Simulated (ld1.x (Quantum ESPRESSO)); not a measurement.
# Iodine: generating and testing an ultrasoft potential

Task: generate the file, and judge it by its errors in other configurations, its logarithmic derivatives, its ghosts and its cutoff.

The numbers are computed with ld1.x (Quantum ESPRESSO) 7.5 (PBE, scalar-relativistic, spin-unpolarised reference atom).

### Step 1. The atom and the settings

The settings as typed:

- element: iodine (I, Z = 53)
- type: ultrasoft
- frozen core: [Kr]
- valence charge: 17
- reference configuration: 4d10 5s1.75 5p5.25
- partial waves: 5s (bound): rcut 1.65, rcutus 1.95 bohr; 5s channel at -0.4 Ry: rcut 1.65, rcutus 1.95 bohr; 5p (bound): rcut 2.00, rcutus 2.25 bohr; 5p channel at 0.95 Ry: rcut 2.00, rcutus 2.25 bohr; 4d (bound): rcut 0.85, rcutus 1.10 bohr; 4d channel at -1.35 Ry: rcut 0.85, rcutus 1.10 bohr
- local potential: all-electron potential smoothed inside 1.05 bohr (lloc = -1)
- core correction: not asked for
- augmentation charge: PSQ, inside the norm-conserving radii

An earlier all-electron run gives the scale for the radii.

All-electron outer shells of the reference configuration (PBE, scalar-relativistic, ld1.x):

```json
{"shell": "4s", "level (eV)": "-180.94", "outermost node (bohr)": "0.37", "outermost maximum (bohr)": "0.68"}
{"shell": "4p", "level (eV)": "-127.92", "outermost node (bohr)": "0.37", "outermost maximum (bohr)": "0.72"}
{"shell": "4d", "level (eV)": "-50.61", "outermost node (bohr)": "0.35", "outermost maximum (bohr)": "0.78"}
{"shell": "5s", "level (eV)": "-17.59", "outermost node (bohr)": "0.88", "outermost maximum (bohr)": "1.70"}
{"shell": "5p", "level (eV)": "-7.22", "outermost node (bohr)": "0.96", "outermost maximum (bohr)": "2.02"}
```

### Step 2. Generating the potential

The input, I.in:

```
 &input
   title='I', zed=53., rel=1, dft='PBE', iswitch=3,
   config='[Kr] 4d10 5s1.75 5p5.25',
   nld=3, rlderiv=2.45, eminld=-6.0, emaxld=5.0, deld=0.02
 /
 &inputp
   pseudotype=3, tm=.true., lloc=-1, rcloc=1.05,
   nlcc=.false.,
   which_augfun='PSQ', rmatch_augfun_nc=.true.,
   file_pseudopw='I.UPF', file_wfcaegen='ae.wfc', file_wfcncgen='nc.wfc', file_beta='beta', file_chi='chi', file_wfcusgen='us.wfc'
 /
6
5S  1  0   1.75   0.00  1.65  1.95  0.0
5S  1  0   0.00  -0.40  1.65  1.95  0.0
5P  2  1   5.25   0.00  2.00  2.25  0.0
5P  2  1   0.00   0.95  2.00  2.25  0.0
4D  3  2  10.00   0.00  0.85  1.10  0.0
4D  3  2   0.00  -1.35  0.85  1.10  0.0
 &test
   configts(1)='4d10 5s1.75 5p5.25'
 /
```

The run is started by

```bash
$ ld1.x < I.in > I.out
```

Output in I.out (without the banner and most projector matrices):

```text
     Program LD1 v.7.5
     --------------------------- All-electron run ----------------------------

     I
     scalar relativistic calculation

     atomic number is 53.00
     dft =PBE   lsd =0 sic =0 latt =0  beta=0.20 tr2=1.0E-14
     Exchange-correlation= PBE
                           (   1   4   3   4   0   0   0)
     mesh =1247 r(mesh) =  99.95380 a.u. xmin = -7.00 dx = 0.01250
     1 Ry =  13.60569312 eV, c = 137.03599908

     n l     nl                  e(Ry)          e(Ha)          e(eV)
     1 0     1S 1( 2.00)     -2424.3844     -1212.1922    -32985.4300
     2 0     2S 1( 2.00)      -374.5951      -187.2975     -5096.6257
     2 1     2P 1( 6.00)      -336.2054      -168.1027     -4574.3075
     3 0     3S 1( 2.00)       -75.6259       -37.8130     -1028.9430
     3 1     3P 1( 6.00)       -63.1871       -31.5936      -859.7049
     4 0     4S 1( 2.00)       -13.2991        -6.6495      -180.9430
     4 1     4P 1( 6.00)        -9.4016        -4.7008      -127.9147
     3 2     3D 1(10.00)       -44.5639       -22.2819      -606.3222
     4 2     4D 1(10.00)        -3.7198        -1.8599       -50.6108
     5 0     5S 1( 1.75)        -1.2929        -0.6464       -17.5907
     5 1     5P 1( 5.25)        -0.5308        -0.2654        -7.2217

     final scf error:  7.7E-15 reached in  24 iterations

     Etot =  -14232.610363 Ry,   -7116.305181 Ha, -193644.528935 eV

     Ekin =   14939.666431 Ry,    7469.833216 Ha,  203264.516823 eV
     Encl =  -34436.988884 Ry,  -17218.494442 Ha, -468539.102830 eV
     Eh   =    5626.708765 Ry,    2813.354383 Ha,   76555.272754 eV
     Exc  =    -361.996676 Ry,    -180.998338 Ha,   -4925.215682 eV

     normalization and overlap integrals

     s(1S/1S) =  1.000000  <r> =   0.0272  <r2> =    0.0010  r(max) =   0.0175
     s(2S/2S) =  1.000000  <r> =   0.1172  <r2> =    0.0162  r(max) =   0.0995
     s(2P/2P) =  1.000000  <r> =   0.1025  <r2> =    0.0128  r(max) =   0.0794
     s(3S/3S) =  1.000000  <r> =   0.3141  <r2> =    0.1127  r(max) =   0.2843
     s(3P/3P) =  1.000000  <r> =   0.3121  <r2> =    0.1130  r(max) =   0.2807
     s(4S/4S) =  1.000000  <r> =   0.7399  <r2> =    0.6185  r(max) =   0.6820
     s(4P/4P) =  1.000000  <r> =   0.7919  <r2> =    0.7145  r(max) =   0.7169
     s(3D/3D) =  1.000000  <r> =   0.2886  <r2> =    0.0986  r(max) =   0.2327
     s(4D/4D) =  1.000000  <r> =   0.9209  <r2> =    0.9933  r(max) =   0.7825
     s(5S/5S) =  1.000000  <r> =   1.9618  <r2> =    4.3641  r(max) =   1.6984
     s(5P/5P) =  1.000000  <r> =   2.4648  <r2> =    7.0275  r(max) =   2.0233

     ------------------------ End of All-electron run ------------------------

     --------------------- Generating US pseudopotential ---------------------

      Generating local potential from pseudized AE potential:
      Matching radius rcloc =   1.0500

      Local pseudo, rcloc= 1.056 Estimated cut-off energy=    22.32 Ry
      Wfc-us  5S rcutus= 1.973  Estimated cut-off energy=    12.14 Ry
      Wfc-us  5S rcutus= 1.973  Estimated cut-off energy=    13.91 Ry
      Wfc-us  5P rcutus= 2.236  Estimated cut-off energy=    15.30 Ry
      Wfc-us  5P rcutus= 2.236  Estimated cut-off energy=    19.01 Ry
      Wfc-us  4D rcutus= 1.110  Estimated cut-off energy=    94.71 Ry
      Wfc-us  4D rcutus= 1.110  Estimated cut-off energy=   106.39 Ry

     Q pseudized with Bessel functions
     Expected ecutrho=     715.4851 due to l1=  2   l2=  2

     ------------------- End of pseudopotential generation -------------------

     [... the all-electron block is printed once more ...]


     Computing logarithmic derivative in   2.45586
     Computing logarithmic derivative in   2.45586
     Computing the partial wave expansion
     R is outside the sphere for l=    0 j= 0.00
     R is outside the sphere for l=    0 j= 0.00
     R is outside the sphere for l=    1 j= 0.00
     R is outside the sphere for l=    1 j= 0.00
     R is outside the sphere for l=    2 j= 0.00
     R is outside the sphere for l=    2 j= 0.00

     ---------------------- Testing the pseudopotential ----------------------

     I
     scalar relativistic calculation

     atomic number is 53.00   valence charge is 17.00
     dft =PBE   lsd =0 sic =0 latt =0  beta=0.20 tr2=1.0E-14
     mesh =1247 r(mesh) =  99.95380 xmin = -7.00 dx = 0.01250

     n l     nl             e AE (Ry)        e PS (Ry)    De AE-PS (Ry)
     3 2     4D   1(10.00)       -3.71983       -3.71986        0.00003
     1 0     5S   1( 1.75)       -1.29289       -1.29289        0.00000
     2 1     5P   1( 5.25)       -0.53079       -0.53079        0.00000

     eps = 4.3E-15  iter =  6

     Etot =  -14232.610363 Ry,   -7116.305181 Ha, -193644.528935 eV
     Etotps =  -220.815747 Ry,    -110.407873 Ha,   -3004.351286 eV

     Ekin =     131.847073 Ry,      65.923537 Ha,    1793.870817 eV
     Encl =    -545.680185 Ry,    -272.840092 Ha,   -7424.357135 eV
     Ehrt =     185.149426 Ry,      92.574713 Ha,    2519.086266 eV
     Ecxc =     -21.844093 Ry,     -10.922047 Ha,    -297.204029 eV
     Epseu=      29.712032 Ry,      14.856016 Ha,     404.252794 eV

     ---------------------- End of pseudopotential test ----------------------
```

Run time: 1.4 s. Hardware: 1 thread of Neoverse-V2, shared host. (Generation and the later configuration tests together.)

All-electron and pseudo partial waves u(r) = r·R(r), from the program's wave files:

```csv
r (bohr),4d AE,4d PS
0.113,-0.4495,0.0147
0.225,-0.5692,0.1063
0.338,-0.0816,0.3088
0.450,0.4852,0.5876
0.563,0.8917,0.8695
0.675,1.0958,1.0681
0.788,1.1455,1.1428
0.900,1.0974,1.1035
1.013,0.9971,0.9988
1.125,0.8768,0.8768
1.238,0.7528,0.7528
1.350,0.6371,0.6371
1.463,0.5325,0.5325
1.575,0.4422,0.4422
1.688,0.3644,0.3644
1.800,0.2994,0.2994
1.913,0.2447,0.2447
2.025,0.1997,0.1997
2.138,0.1623,0.1623
2.250,0.1319,0.1319
2.363,0.1068,0.1068
2.475,0.0865,0.0865
2.588,0.0698,0.0698
2.700,0.0564,0.0564
2.813,0.0455,0.0455
2.925,0.0367,0.0367
```

### Step 3. Testing the new file in other configurations

The input, I.test.in:

```
 &input
   title='I', zed=53., rel=1, dft='PBE', iswitch=2,
   config='[Kr] 4d10 5s1.75 5p5.25'
 /
 &test
   file_pseudo='I.UPF', nconf=8,
   configts(1)='4d10 5s1.75 5p5.25',
   configts(2)='4d10 5s2 5p5',
   configts(3)='4d10 5s2 5p4',
   configts(4)='4d10 5s2 5p3',
   configts(5)='4d9 5s2 5p5',
   configts(6)='4d10 5s2 5p1',
   configts(7)='4d9 5s2 5p6',
   configts(8)='4d10 5s2 5p2'
 /
```

The run is started by

```bash
$ ld1.x < I.test.in > I.test.out
```

I.test.out, the pseudopotential blocks:

```text
     ---------------------- Testing the pseudopotential ----------------------

     I
     scalar relativistic calculation

     atomic number is 53.00   valence charge is 17.00
     dft =PBE   lsd =0 sic =0 latt =0  beta=0.20 tr2=1.0E-14
     mesh =1247 r(mesh) =  99.95380 xmin = -7.00 dx = 0.01250

     n l     nl             e AE (Ry)        e PS (Ry)    De AE-PS (Ry)
     3 2     4D   1(10.00)       -3.71983       -3.71986        0.00003
     1 0     5S   1( 1.75)       -1.29289       -1.29289        0.00000
     2 1     5P   1( 5.25)       -0.53079       -0.53079        0.00000

     eps = 4.3E-15  iter =  6

     Etot =  -14232.610363 Ry,   -7116.305181 Ha, -193644.528935 eV
     Etotps =  -220.815747 Ry,    -110.407873 Ha,   -3004.351286 eV

     Ekin =     131.847073 Ry,      65.923537 Ha,    1793.870817 eV
     Encl =    -545.680185 Ry,    -272.840092 Ha,   -7424.357135 eV
     Ehrt =     185.149426 Ry,      92.574713 Ha,    2519.086266 eV
     Ecxc =     -21.844093 Ry,     -10.922047 Ha,    -297.204029 eV
     Epseu=      29.712032 Ry,      14.856016 Ha,     404.252794 eV

     ---------------------- End of pseudopotential test ----------------------

     ---------------------- Testing the pseudopotential ----------------------

     I
     [...]
     n l     nl             e AE (Ry)        e PS (Ry)    De AE-PS (Ry)
     3 2     4D   1(10.00)       -3.69545       -3.69450       -0.00095
     1 0     5S   1( 2.00)       -1.27940       -1.27948        0.00008
     2 1     5P   1( 5.00)       -0.52079       -0.52076       -0.00003

     eps = 7.7E-15  iter = 10

     Etot =  -14232.800439 Ry,   -7116.400219 Ha, -193647.115053 eV
     Etotps =  -221.005855 Ry,    -110.502928 Ha,   -3006.937846 eV
     dEtot_ae =      -0.190076 Ry
     dEtot_ps =      -0.190109 Ry,   Delta E=       0.000032 Ry

     [...]
     ---------------------- End of pseudopotential test ----------------------

     ---------------------- Testing the pseudopotential ----------------------

     I
     [...]
     n l     nl             e AE (Ry)        e PS (Ry)    De AE-PS (Ry)
     3 2     4D   1(10.00)       -4.39627       -4.39716        0.00089
     1 0     5S   1( 2.00)       -1.92933       -1.92969        0.00036
     2 1     5P   1( 4.00)       -1.12812       -1.12825        0.00013

     eps = 3.0E-15  iter = 13

     Etot =  -14231.982320 Ry,   -7115.991160 Ha, -193635.983973 eV
     Etotps =  -220.187469 Ry,    -110.093734 Ha,   -2995.803129 eV
     dEtot_ae =       0.628043 Ry
     dEtot_ps =       0.628278 Ry,   Delta E=      -0.000235 Ry

     [...]
     ---------------------- End of pseudopotential test ----------------------

     ---------------------- Testing the pseudopotential ----------------------

     I
     [...]
     n l     nl             e AE (Ry)        e PS (Ry)    De AE-PS (Ry)
     3 2     4D   1(10.00)       -5.18798       -5.19015        0.00217
     1 0     5S   1( 2.00)       -2.64620       -2.64694        0.00074
     2 1     5P   1( 3.00)       -1.79929       -1.79972        0.00042

     eps = 2.1E-15  iter = 17

     Etot =  -14230.523651 Ry,   -7115.261826 Ha, -193616.137782 eV
     Etotps =  -218.728130 Ry,    -109.364065 Ha,   -2975.947814 eV
     dEtot_ae =       2.086711 Ry
     dEtot_ps =       2.087617 Ry,   Delta E=      -0.000905 Ry

     [...]
     ---------------------- End of pseudopotential test ----------------------

     ---------------------- Testing the pseudopotential ----------------------

     I
     [...]
     n l     nl             e AE (Ry)        e PS (Ry)    De AE-PS (Ry)
     3 2     4D   1( 9.00)       -4.89422       -4.93455        0.04032  !
     1 0     5S   1( 2.00)       -2.08844       -2.09753        0.00909  !
     2 1     5P   1( 5.00)       -1.23376       -1.23591        0.00216

     eps = 6.8E-15  iter = 17

     Etot =  -14228.519390 Ry,   -7114.259695 Ha, -193588.868420 eV
     Etotps =  -216.705335 Ry,    -108.352667 Ha,   -2948.426285 eV
     dEtot_ae =       4.090972 Ry
     dEtot_ps =       4.110412 Ry,   Delta E=      -0.019439 Ry

     [...]
     ---------------------- End of pseudopotential test ----------------------

     ---------------------- Testing the pseudopotential ----------------------

     I
     [...]
     n l     nl             e AE (Ry)        e PS (Ry)    De AE-PS (Ry)
     3 2     4D   1(10.00)       -6.98571       -6.98421       -0.00150
     1 0     5S   1( 2.00)       -4.22587       -4.22599        0.00013
     2 1     5P   1( 1.00)       -3.28265       -3.28250       -0.00015

     eps = 2.9E-15  iter = 12

     Etot =  -14225.470376 Ry,   -7112.735188 Ha, -193547.384469 eV
     Etotps =  -213.672561 Ry,    -106.836280 Ha,   -2907.163293 eV
     dEtot_ae =       7.139987 Ry
     dEtot_ps =       7.143186 Ry,   Delta E=      -0.003199 Ry

     [...]
     ---------------------- End of pseudopotential test ----------------------

     ---------------------- Testing the pseudopotential ----------------------

     I
     [...]
     n l     nl             e AE (Ry)        e PS (Ry)    De AE-PS (Ry)
     3 2     4D   1( 9.00)       -4.16832       -4.20580        0.03748  !
     1 0     5S   1( 2.00)       -1.41343       -1.42188        0.00844  !
     2 1     5P   1( 6.00)       -0.59878       -0.60118        0.00240

     eps = 2.4E-15  iter = 18

     Etot =  -14229.429642 Ry,   -7114.714821 Ha, -193601.253019 eV
     Etotps =  -217.618195 Ry,    -108.809097 Ha,   -2960.846375 eV
     dEtot_ae =       3.180721 Ry
     dEtot_ps =       3.197552 Ry,   Delta E=      -0.016831 Ry

     [...]
     ---------------------- End of pseudopotential test ----------------------

     ---------------------- Testing the pseudopotential ----------------------

     I
     [...]
     n l     nl             e AE (Ry)        e PS (Ry)    De AE-PS (Ry)
     3 2     4D   1(10.00)       -6.05451       -6.05637        0.00187
     1 0     5S   1( 2.00)       -3.41498       -3.41591        0.00093
     2 1     5P   1( 2.00)       -2.52054       -2.52113        0.00059

     eps = 5.3E-15  iter = 14

     Etot =  -14228.368071 Ry,   -7114.184035 Ha, -193586.809613 eV
     Etotps =  -216.571409 Ry,    -108.285705 Ha,   -2946.604134 eV
     dEtot_ae =       4.242292 Ry
     dEtot_ps =       4.244337 Ry,   Delta E=      -0.002045 Ry

     [...]
     ---------------------- End of pseudopotential test ----------------------
```

Excitation and ionisation energies from 4d10 5s1.75 5p5.25, with the error of the potential.

| valence configuration | charge | ΔE all-electron (eV) | error AE − PS (meV) |
| --- | --- | --- | --- |
| 4d10 5s2 5p5 | 0 | -2.586 | +0.4 |
| 4d10 5s2 5p4 | +1 | 8.545 | -3.2 |
| 4d10 5s2 5p3 | +2 | 28.391 | -12 |
| 4d9 5s2 5p5 | +1 | 55.661 | -264 |
| 4d10 5s2 5p1 | +4 | 97.144 | -44 |
| 4d9 5s2 5p6 | 0 | 43.276 | -229 |
| 4d10 5s2 5p2 | +3 | 57.719 | -28 |

### Step 4. Scattering by logarithmic derivatives

Taken from the files of the generation run. The phase is arctan(r·u′/u) with u = r·R, unwrapped, with energies in Ry. A pole is an energy at which the radial function vanishes at the test radius. The pseudo phase is shifted by a multiple of π to meet the all-electron one at the reference energy. Levels narrower than the energy grid can be missing from the poles. The last column is the largest difference on the grid between −1 and +1 Ry.

| channel | radius (bohr) | reference (Ry) | poles AE | poles PS | window around the reference with phases within 0.05 rad (Ry) | largest difference near zero (rad) |
| --- | --- | --- | --- | --- | --- | --- |
| s | 2.46 | -1.29 | -0.14 | -0.14 | below 3.6 | 0.000 |
| p | 2.46 | -0.53 | 1.31 | 1.31 | below 4.9 | 0.000 |
| d | 2.46 | -3.72 | -3.69, 3.80 | -3.69, 3.77 | the whole range | 0.002 |

Phases (rad) along the scan:

```csv
E (Ry),d AE,d PS,s AE,s PS
-6.00,1.399,1.399,1.376,1.376
-5.48,1.389,1.389,1.363,1.363
-4.96,1.377,1.377,1.346,1.346
-4.44,1.359,1.359,1.323,1.323
-3.92,1.289,1.288,1.293,1.292
-3.40,-1.753,-1.753,1.246,1.246
-2.88,-1.794,-1.794,1.165,1.165
-2.36,-1.824,-1.824,0.984,0.984
-1.84,-1.858,-1.858,0.332,0.332
-1.32,-1.904,-1.904,-1.004,-1.004
-0.80,-1.974,-1.974,-1.406,-1.406
-0.28,-2.095,-2.095,-1.546,-1.546
0.24,-2.350,-2.350,-1.623,-1.623
0.76,-3.000,-3.002,-1.680,-1.681
1.28,-3.914,-3.917,-1.733,-1.734
1.80,-4.335,-4.337,-1.792,-1.793
2.32,-4.513,-4.515,-1.870,-1.872
2.84,-4.609,-4.611,-1.992,-2.000
3.36,-4.672,-4.674,-2.234,-2.262
3.88,-4.719,-4.722,-2.828,-2.936
4.40,-4.759,-4.763,-3.744,-3.864
4.92,-4.796,-4.803,-4.207,-4.277
```

### Step 5. Cutoff and ghost test in a Bessel basis

This step uses the generator's waves and projectors in a separate script. Basis: spherical Bessel functions vanishing at 20 bohr, q² up to the cutoff; potential fixed at the reference.

All-electron valence levels (Ry): 5s -1.2929, 5p -0.5308, 4d -3.7198. The lowest levels of each channel (Ry) by cutoff; the last column sums, over occupied levels, occupation times the distance from the level at 400 Ry. A positive value at high cutoff is not a bound level.

```csv
cutoff (Ry),s #1,s #2,p #1,p #2,d #1,f #1,Σ f·Δε (mRy)
8,-1.2919,-0.0381,-0.5281,0.0271,-0.1523,0.1155,35692.0
18,-25.5214,-1.2927,-0.5308,0.0271,-1.0616,0.1155,26583.6
30,-58.1388,-1.2929,-1.3983,-0.5308,-1.9625,0.1155,17574.7
50,-73.1899,-1.2929,-8.2966,-0.5308,-3.3150,0.1155,4049.2
80,-74.4055,-1.2929,-10.6152,-0.5308,-3.7126,0.1155,72.7
120,-74.4919,-1.2929,-10.9177,-0.5308,-3.7187,0.1155,11.9
140,-74.4972,-1.2929,-10.9321,-0.5308,-3.7195,0.1155,3.6
180,-74.4996,-1.2929,-10.9368,-0.5308,-3.7197,0.1155,1.6
230,-74.5000,-1.2929,-10.9373,-0.5308,-3.7199,0.1155,0.4
300,-74.5002,-1.2929,-10.9373,-0.5308,-3.7199,0.1155,0.2
400,-74.5004,-1.2929,-10.9373,-0.5308,-3.7199,0.1155,0.0
```

The sum stays within 10 mRy from 140 Ry and within 1 mRy from 230 Ry. The sum leaves out empty levels, which can need more. Ghost test: ghost states, bound below the all-electron valence or empty levels of the same l: s at -1013.6 eV, p at -148.8 eV.

### Step 6. Results

| quantity | value |
| --- | --- |
| cutoffs for 10 and 1 mRy, occupied levels | 140 Ry and 230 Ry |
| bound ghosts | s at -1013.63 eV, p at -148.81 eV |
| largest test error (AE − PS) | -264 meV, for 4d9 5s2 5p5 |
| largest phase difference near zero energy, channels read | 0.002 rad |
| lowest eigenvalue of the overlap (Bessel basis) | 0.082 (s) |
| density cutoff estimated by the generator | 715 Ry |

A bound ghost (s, p) makes it unfit for use: electrons can fall into a state that the atom doesn't have. By total energies transferability is poor: the largest error is 264 meV on 55.7 eV, for 4d9 5s2 5p5. That test lies far up in energy; among those under 40 eV, nearer to bonding, the largest error is 12 meV. The potential is very hard: the looser tolerance needs 140 Ry. The slowest occupied level is 4d: taken alone it needs 140 Ry to come within 1 mRy, against 15 Ry for 5s. Near zero energy the phases of the channels with partial waves agree within 0.002 rad. These are tests on the free atom; a crystal test is still owed.
